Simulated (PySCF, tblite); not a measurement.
# C₅H₈BCl₂N: geometry, infrared bands and NMR shifts

Aim: predict the infrared bands and NMR shifts of C₅H₈BCl₂N (`ClB(Cl)N[C@@H]1[C@@H]2CC[C@@H]21`).

Programs: tblite 0.8.0 and PySCF 2.14.0, with density-fitted response routines of our own. Each step states its level of theory. These are calculated values for one molecule in the gas phase, unless marked as measured. Atoms are numbered from 0 throughout.

## Step 1: The molecule as given

17 atoms, charge 0, multiplicity 1; geometry from: force field or distance geometry start.

Bonds of the start (Å): Cl0–B1 1.86, B1–Cl2 1.84, B1–N3 1.52, N3–C4 1.48, C4–C5 1.52, C5–C6 1.52, C6–C7 1.52, C7–C8 1.53, C8–C4 1.51, C8–C5 1.55, N3–H9 1.04, C4–H10 1.11, C5–H11 1.11, C6–H12 1.10, C6–H13 1.11, C7–H14 1.11, C7–H15 1.12, C8–H16 1.11.

## Step 2: Geometry optimisation with GFN2-xTB

Job settings and geometry (Å):

```
{"job": {"kind": "relax", "xc": "GFN2-xTB", "basis": "xTB"}, "charge": 0, "multiplicity": 1}
Cl     3.863900    -0.372800     0.943900
B      2.428100     0.742200     0.532500
Cl     2.431500     2.465600     1.174300
N      1.322800     0.278000    -0.405400
C      0.605100    -0.843900     0.231700
C     -0.795300    -1.044800    -0.334100
C     -1.599400     0.187600    -0.726600
C     -1.390400     0.782100     0.657900
C     -0.579200    -0.442300     1.075800
H      1.778700    -0.092500    -1.258700
H      1.155100    -1.774100     0.482700
H     -1.308400    -2.027100    -0.214800
H     -1.117800     0.778400    -1.517000
H     -2.658800    -0.066500    -0.933200
H     -0.794000     1.717800     0.641800
H     -2.346300     0.866700     1.241000
H     -1.002500    -1.142500     1.827800
```

Run with:

```console
OMP_NUM_THREADS=1 python probes_run.py task.json out
```

This one command runs all jobs of the session in turn.

The log of the run:

```text
step      E/eV     max force
  0    -762.51972    2.750
  1    -762.91014    1.714
  2    -763.27111    1.401
  3    -763.38995    1.107
  4    -763.47487    0.830
  5    -763.56223    0.751
  6    -763.64619    0.794
  7    -763.70329    0.676
  8    -763.73618    0.360
  9    -763.75325    0.245
 10    -763.76299    0.234
 11    -763.76906    0.180
 12    -763.77282    0.120
 13    -763.77483    0.107
 14    -763.77614    0.096
 15    -763.77754    0.101
 16    -763.77953    0.143
 17    -763.78230    0.146
 18    -763.78571    0.153
 19    -763.78923    0.146
 20    -763.79234    0.150
 21    -763.79503    0.155
 22    -763.79767    0.124
 23    -763.80012    0.130
 24    -763.80189    0.106
 25    -763.80290    0.087
 26    -763.80358    0.063
 27    -763.80425    0.058
 28    -763.80500    0.073
 29    -763.80579    0.076
 30    -763.80653    0.068
 31    -763.80727    0.077
 32    -763.80811    0.076
 33    -763.80911    0.080
 34    -763.81031    0.097
 35    -763.81187    0.097
 36    -763.81445    0.159
 37    -763.82034    0.290
 38    -763.82720    0.526
 39    -763.84269    0.523
 40    -763.88281    0.729
 41    -763.95451    0.915
 42    -764.02297    0.947
 43    -763.95856    1.876
 44    -764.10724    1.027
 45    -764.19263    0.783
 46    -764.24778    0.532
 47    -764.31168    0.640
 48    -764.39687    0.715
 49    -764.42867    0.589
 50    -764.44764    0.358
 51    -764.47194    0.290
 52    -764.48644    0.275
 53    -764.49767    0.310
 54    -764.50547    0.262
 55    -764.51525    0.246
 56    -764.52580    0.249
 57    -764.53509    0.229
 58    -764.54238    0.263
 59    -764.54933    0.251
 60    -764.55998    0.283
 61    -764.57104    0.287
 62    -764.58157    0.304
 63    -764.59147    0.235
 64    -764.60209    0.241
 65    -764.61289    0.223
 66    -764.62099    0.174
 67    -764.62364    0.190
 68    -764.62700    0.157
 69    -764.62882    0.112
 70    -764.63159    0.073
 71    -764.63257    0.073
 72    -764.63404    0.080
 73    -764.63520    0.092
 74    -764.63663    0.120
 75    -764.63814    0.096
 76    -764.63999    0.123
 77    -764.64198    0.108
 78    -764.64393    0.096
 79    -764.64552    0.097
 80    -764.64734    0.104
 81    -764.65010    0.128
 82    -764.65392    0.136
 83    -764.65799    0.131
 84    -764.66103    0.133
 85    -764.66257    0.206
 86    -764.66458    0.118
 87    -764.66635    0.091
 88    -764.66831    0.104
 89    -764.66888    0.053
 90    -764.66945    0.050
 91    -764.66992    0.048
 92    -764.67039    0.061
 93    -764.67093    0.078
 94    -764.67153    0.069
 95    -764.67212    0.054
 96    -764.67266    0.058
 97    -764.67317    0.056
 98    -764.67369    0.058
 99    -764.67419    0.049
100    -764.67463    0.043
101    -764.67501    0.052
102    -764.67535    0.047
103    -764.67567    0.047
104    -764.67593    0.038
105    -764.67613    0.025
106    -764.67623    0.019
107    -764.67629    0.013
108    -764.67632    0.018
109    -764.67636    0.019
110    -764.67639    0.012
111    -764.67641    0.006
```

Step by step: (not every step is listed)

| step | energy from step 0 (eV) | largest force (eV/Å) |
| --- | --- | --- |
| 0 | 0.0000 | 2.7496 |
| 1 | -0.3904 | 1.7144 |
| 2 | -0.7514 | 1.4009 |
| 3 | -0.8702 | 1.1073 |
| 4 | -0.9552 | 0.8304 |
| 5 | -1.0425 | 0.7509 |
| 6 | -1.1265 | 0.7941 |
| 7 | -1.1836 | 0.6765 |
| 8 | -1.2165 | 0.3598 |
| 17 | -1.2626 | 0.1459 |
| 26 | -1.2839 | 0.0630 |
| 35 | -1.2921 | 0.0969 |
| 44 | -1.5875 | 1.0274 |
| 53 | -1.9779 | 0.3097 |
| 62 | -2.0619 | 0.3040 |
| 71 | -2.1128 | 0.0728 |
| 80 | -2.1276 | 0.1038 |
| 89 | -2.1492 | 0.0528 |
| 98 | -2.1540 | 0.0583 |
| 106 | -2.1565 | 0.0188 |
| 107 | -2.1566 | 0.0127 |
| 108 | -2.1566 | 0.0180 |
| 109 | -2.1566 | 0.0186 |
| 110 | -2.1567 | 0.0120 |
| 111 | -2.1567 | 0.0063 |

Close pairs (by a distance rule), those that changed most:

| bond | before (Å) | after (Å) | change (Å) |
| --- | --- | --- | --- |
| B1–N3 | 1.522 | 1.386 | -0.136 |
| Cl0–B1 | 1.864 | 1.742 | -0.122 |
| B1–Cl2 | 1.839 | 1.734 | -0.106 |
| N3–C4 | 1.476 | 1.436 | -0.040 |
| C5–H11 | 1.115 | 1.078 | -0.037 |
| C7–H15 | 1.123 | 1.087 | -0.036 |
| C5–C8 | 1.548 | 1.513 | -0.036 |
| C8–H16 | 1.111 | 1.077 | -0.034 |

The next job starts from the end point, and lists it.

## Step 3: Harmonic vibrations with GFN2-xTB

Job settings and geometry (Å):

```
{"job": {"kind": "ir", "xc": "GFN2-xTB", "basis": "xTB"}, "charge": 0, "multiplicity": 1}
Cl     3.450016     1.615206    -0.371696
B      2.286890     0.686761     0.533695
Cl     2.198265     0.838820     2.258262
N      1.442409    -0.180562    -0.141498
C      0.425780    -1.011963     0.439191
C     -0.930381    -1.142032    -0.184011
C     -1.332818     0.171619    -0.843904
C     -1.164331     0.887028     0.511843
C     -0.768274    -0.439532     1.145920
H      1.511566    -0.267088    -1.146191
H      0.822425    -1.920879     0.883591
H     -1.362459    -2.101454    -0.418248
H     -0.683609     0.513598    -1.649280
H     -2.361046     0.167147    -1.196502
H     -0.402404     1.664139     0.552619
H     -2.097348     1.280948     0.905576
H     -1.041678    -0.749725     2.140282
```

The log of the run:

```text
mode    cm-1     km/mol
  1      32.5      0.97
  2      70.1      0.69
  3      93.2      0.83
  4     197.8      1.32
  5     225.7      5.05
  6     268.0      0.94
  7     316.5      1.32
  8     400.8      4.15
  9     407.6      8.89
 10     552.3      7.53
 11     572.4     41.64
 12     609.5     41.24
 13     736.8     24.70
 14     779.5     47.27
 15     812.4      6.86
 16     833.9     14.71
 17     862.6     15.30
 18     945.1      1.92
 19     964.7      5.48
 20    1005.0     10.01
 21    1011.6      1.72
 22    1038.1      2.73
 23    1052.2      4.55
 24    1087.9     10.68
 25    1101.4      0.51
 26    1118.7      2.74
 27    1172.1      3.37
 28    1173.8     18.88
 29    1223.7      1.45
 30    1242.5      2.88
 31    1250.9     18.49
 32    1264.4      1.79
 33    1290.4     29.42
 34    1394.6    259.32
 35    1428.0    130.74
 36    1466.4      1.05
 37    1484.9      3.27
 38    2986.2     21.07
 39    2999.5     10.19
 40    3000.8     69.45
 41    3025.4     23.34
 42    3035.6     46.16
 43    3085.2     46.71
 44    3101.3     31.09
 45    3419.6     21.05
```

Which atoms move in the most intense modes:

| cm⁻¹ | km/mol | atoms |
| --- | --- | --- |
| 572 | 41.6 | H9 54 %, C4 12 % |
| 610 | 41.2 | N3 30 %, H9 30 % |
| 780 | 47.3 | B1 44 %, C8 11 % |
| 1395 | 259.3 | N3 38 %, B1 26 %, H9 11 % |
| 1428 | 130.7 | C4 35 %, C5 21 %, C8 18 %, N3 14 % |
| 3001 | 69.5 | H14 63 %, H12 15 %, H10 13 % |
| 3036 | 46.2 | H15 63 %, H13 29 % |
| 3085 | 46.7 | H11 85 % |

## Step 4: Chemical shifts: PBE0/pcSseg-1

Same as in step 3 but for these lines:

```diff
@@ -1,2 +1,2 @@
-{"job": {"kind": "ir", "xc": "GFN2-xTB", "basis": "xTB"}, "charge": 0, "multiplicity": 1}
+{"job": {"kind": "nmr", "xc": "PBE0", "basis": "pcSseg-1"}, "charge": 0, "multiplicity": 1}
 Cl     3.450016     1.615206    -0.371696
```

Level: GIAO PBE0/pcSseg-1 NMR shielding, non-relativistic, gas phase.

The log of the run:

```text
coarse grid: 15792 points
cycle   1  E = -1194.6259055107  dE =  1.553e+00  |g| = 4.050e-01  |ddm| = 3.825e+00
cycle   2  E = -1194.6188983923  dE =  7.007e-03  |g| = 4.681e-01  |ddm| = 7.726e-01
cycle   3  E = -1194.6696408730  dE = -5.074e-02  |g| = 6.021e-02  |ddm| = 4.282e-01
cycle   4  E = -1194.6703848806  dE = -7.440e-04  |g| = 2.384e-02  |ddm| = 8.341e-02
cycle   5  E = -1194.6704868404  dE = -1.020e-04  |g| = 9.220e-03  |ddm| = 2.804e-02
cycle   6  E = -1194.6705046556  dE = -1.782e-05  |g| = 2.347e-03  |ddm| = 9.727e-03
cycle   7  E = -1194.6705058558  dE = -1.200e-06  |g| = 3.855e-04  |ddm| = 2.327e-03
final grid: 144712 points
cycle   8  E = -1194.7196031183  dE = -6.258e-05  |g| = 9.186e-03  |ddm| = 4.678e-02
cycle   9  E = -1194.7195907745  dE =  1.234e-05  |g| = 1.156e-02  |ddm| = 1.964e-02
cycle  10  E = -1194.7196223982  dE = -3.162e-05  |g| = 1.296e-03  |ddm| = 1.152e-02
cycle  11  E = -1194.7196226864  dE = -2.882e-07  |g| = 4.514e-04  |ddm| = 1.523e-03
cycle  12  E = -1194.7196227293  dE = -4.296e-08  |g| = 8.880e-05  |ddm| = 4.013e-04
cycle  13  E = -1194.7196227310  dE = -1.658e-09  |g| = 2.094e-05  |ddm| = 1.058e-04
cycle  14  E = -1194.7196227311  dE = -1.010e-10  |g| = 6.203e-06  |ddm| = 2.504e-05
converged SCF energy = -1194.7196227311

GIAO shielding tensors (ppm)
atom      isotropic    diamagn.    paramagn.     s11        s22        s33       span
  0 Cl     827.463    1146.438    -318.975    660.457    865.422    956.509    296.052
  1 B       66.265     193.113    -126.848     40.457     73.388     84.951     44.494
  2 Cl     829.987    1147.592    -317.605    649.116    900.739    940.105    290.989
  3 N      150.953     321.923    -170.970     67.234    178.507    207.119    139.886
  4 C      150.067     245.576     -95.509    119.267    126.638    204.296     85.029
  5 C      165.313     252.601     -87.288    140.242    151.307    204.390     64.148
  6 C      168.196     246.983     -78.787    157.702    165.873    181.012     23.310
  7 C      167.049     246.638     -79.589    156.160    165.655    179.331     23.171
  8 C      162.921     251.877     -88.956    134.580    150.821    203.362     68.782
  9 H       27.452      32.020      -4.568     19.636     29.236     33.483     13.847
 10 H       28.927      30.314      -1.386     21.722     27.565     37.494     15.772
 11 H       30.053      32.330      -2.277     23.547     26.675     39.938     16.391
 12 H       30.422      30.177       0.245     25.202     29.142     36.922     11.720
 13 H       29.607      29.421       0.186     25.583     26.450     36.787     11.204
 14 H       30.335      29.889       0.446     25.236     30.556     35.212      9.975
 15 H       29.570      29.463       0.107     25.320     26.995     36.394     11.074
 16 H       29.820      32.686      -2.866     23.699     26.848     38.913     15.214
```

It took 1.7 min on 1 thread of Intel Xeon at 2.50GHz, shared host; peak memory 0.93 GiB.

The references, computed at this level on geometries of the same kind, shield at (ppm): 1H TMS 31.72, 13C TMS 186.9, 15N NH3 267.7, 11B BF3·OEt2 100.1, 35Cl HCl 950. Their shielding less the atom's gives the shift. The references are single molecules in the gas phase, so shifts against H2O, NH3 or PH3 are not on the usual liquid scales. Atoms listed in one row are averaged.

| atoms | environment | σ (ppm) | δ (ppm) | δ scaled to CDCl3 |
| --- | --- | --- | --- | --- |
| C4 | three-membered-ring carbon | 150.1 | 36.9 | 34.1 |
| C5, C8 | three-membered-ring carbon | 164.1 | 22.8 | 20.3 |
| C6, C7 | sp3 CH2 in a ring | 167.6 | 19.3 | 16.9 |
| H9 | hydrogen on a nitrogen bonded to C, B | 27.45 | 4.27 | – |
| H10 | hydrogen on a three-membered-ring carbon | 28.93 | 2.79 | 2.74 |
| H13, H15 | hydrogen on an sp3 CH2 in a ring | 29.59 | 2.13 | 2.11 |
| H11, H16 | hydrogen on a three-membered-ring carbon | 29.94 | 1.78 | 1.78 |
| H12, H14 | hydrogen on an sp3 CH2 in a ring | 30.38 | 1.34 | 1.37 |
| Cl0, Cl2 | chlorine bonded to B | 829 | 121 | – |
| B1 | boron bonded to 2 Cl, N | 66.3 | 33.8 | – |
| N3 | nitrogen bonded to C, B, H | 151.0 | 116.8 | – |

The scaled column applies a straight-line fit of computed shieldings to shifts measured in CDCl3, with any fitted terms for Cl, Br or S neighbours (root-mean-square error 0.16 ppm for H, 1.9 ppm for C).

The run also stored atomic charges by several schemes (e):

| atoms | Mulliken | IAO | Hirshfeld | ESP fit |
| --- | --- | --- | --- | --- |
| Cl0, Cl2 | -0.22 | -0.09 | -0.09 | -0.13 |
| B1 | 0.48 | 0.14 | 0.16 | 0.16 |
| N3 | -0.46 | -0.40 | -0.17 | -0.22 |
| C4 | 0.01 | -0.05 | 0.00 | -0.22 |
| C5, C8 | -0.18 | -0.14 | -0.04 | -0.04 |
| C6, C7 | -0.14 | -0.26 | -0.07 | -0.17 |

Mayer bond orders: Cl0–B1 1.07, B1–Cl2 1.09, B1–N3 1.30, N3–C4 0.94, C4–C5 0.97, C5–C6 1.02, C6–C7 1.02, C7–C8 1.02, C8–C4 0.96, C8–C5 0.87.

Ring of atoms C4, C5, C8: NICS(0) -41.4, NICS(1) -8.0, NICS(1)zz -19.5 ppm.

The two faces differ (NICS(1)zz -13.2 and -25.7 ppm).

In rings of three or four atoms NICS is ruled by the nearby σ bonds, so it says little on aromaticity.

Ring of atoms C5, C6, C7, C8: NICS(0) -6.6, NICS(1) -2.9, NICS(1)zz -2.2 ppm.

The two faces differ (NICS(1)zz 2.1 and -6.4 ppm).

## Step 5: Outcome

| quantity | value |
| --- | --- |
| strongest single infrared mode (GFN2-xTB) | 1395 cm⁻¹, 259 km/mol |
| zero-point energy (GFN2-xTB) | 80.3 kcal/mol |
| 13C shifts against TMS (PBE0/pcSseg-1, means over atoms taken as alike) | 36.9, 22.8, 19.3 ppm |
| 1H shifts against TMS (PBE0/pcSseg-1, means over atoms taken as alike) | 4.27, 2.79, 2.13, 1.78, 1.34 ppm |
| 35Cl shifts against HCl (PBE0/pcSseg-1, means over atoms taken as alike) | 121 ppm |
| 11B shifts against BF3·OEt2 (PBE0/pcSseg-1) | 33.8 ppm |
| 15N shifts against NH3 (PBE0/pcSseg-1) | 116.8 ppm |

Over 111 steps the energy fell by 2.157 eV; of the bonded pairs, B1–N3 changed most, 1.522 to 1.386 Å. All 45 modes are real, so the xTB geometry is a minimum. The strongest single mode, at 1395 cm⁻¹, is carried by N3, B1, H9. Unscaled tight-binding wavenumbers are off by several per cent, some by more. Its intensities can rank the bands wrongly. At PBE0/pcSseg-1: The widest tensor belongs to Cl0, Cl2: span 294 ppm, with a paramagnetic part of -318 ppm.
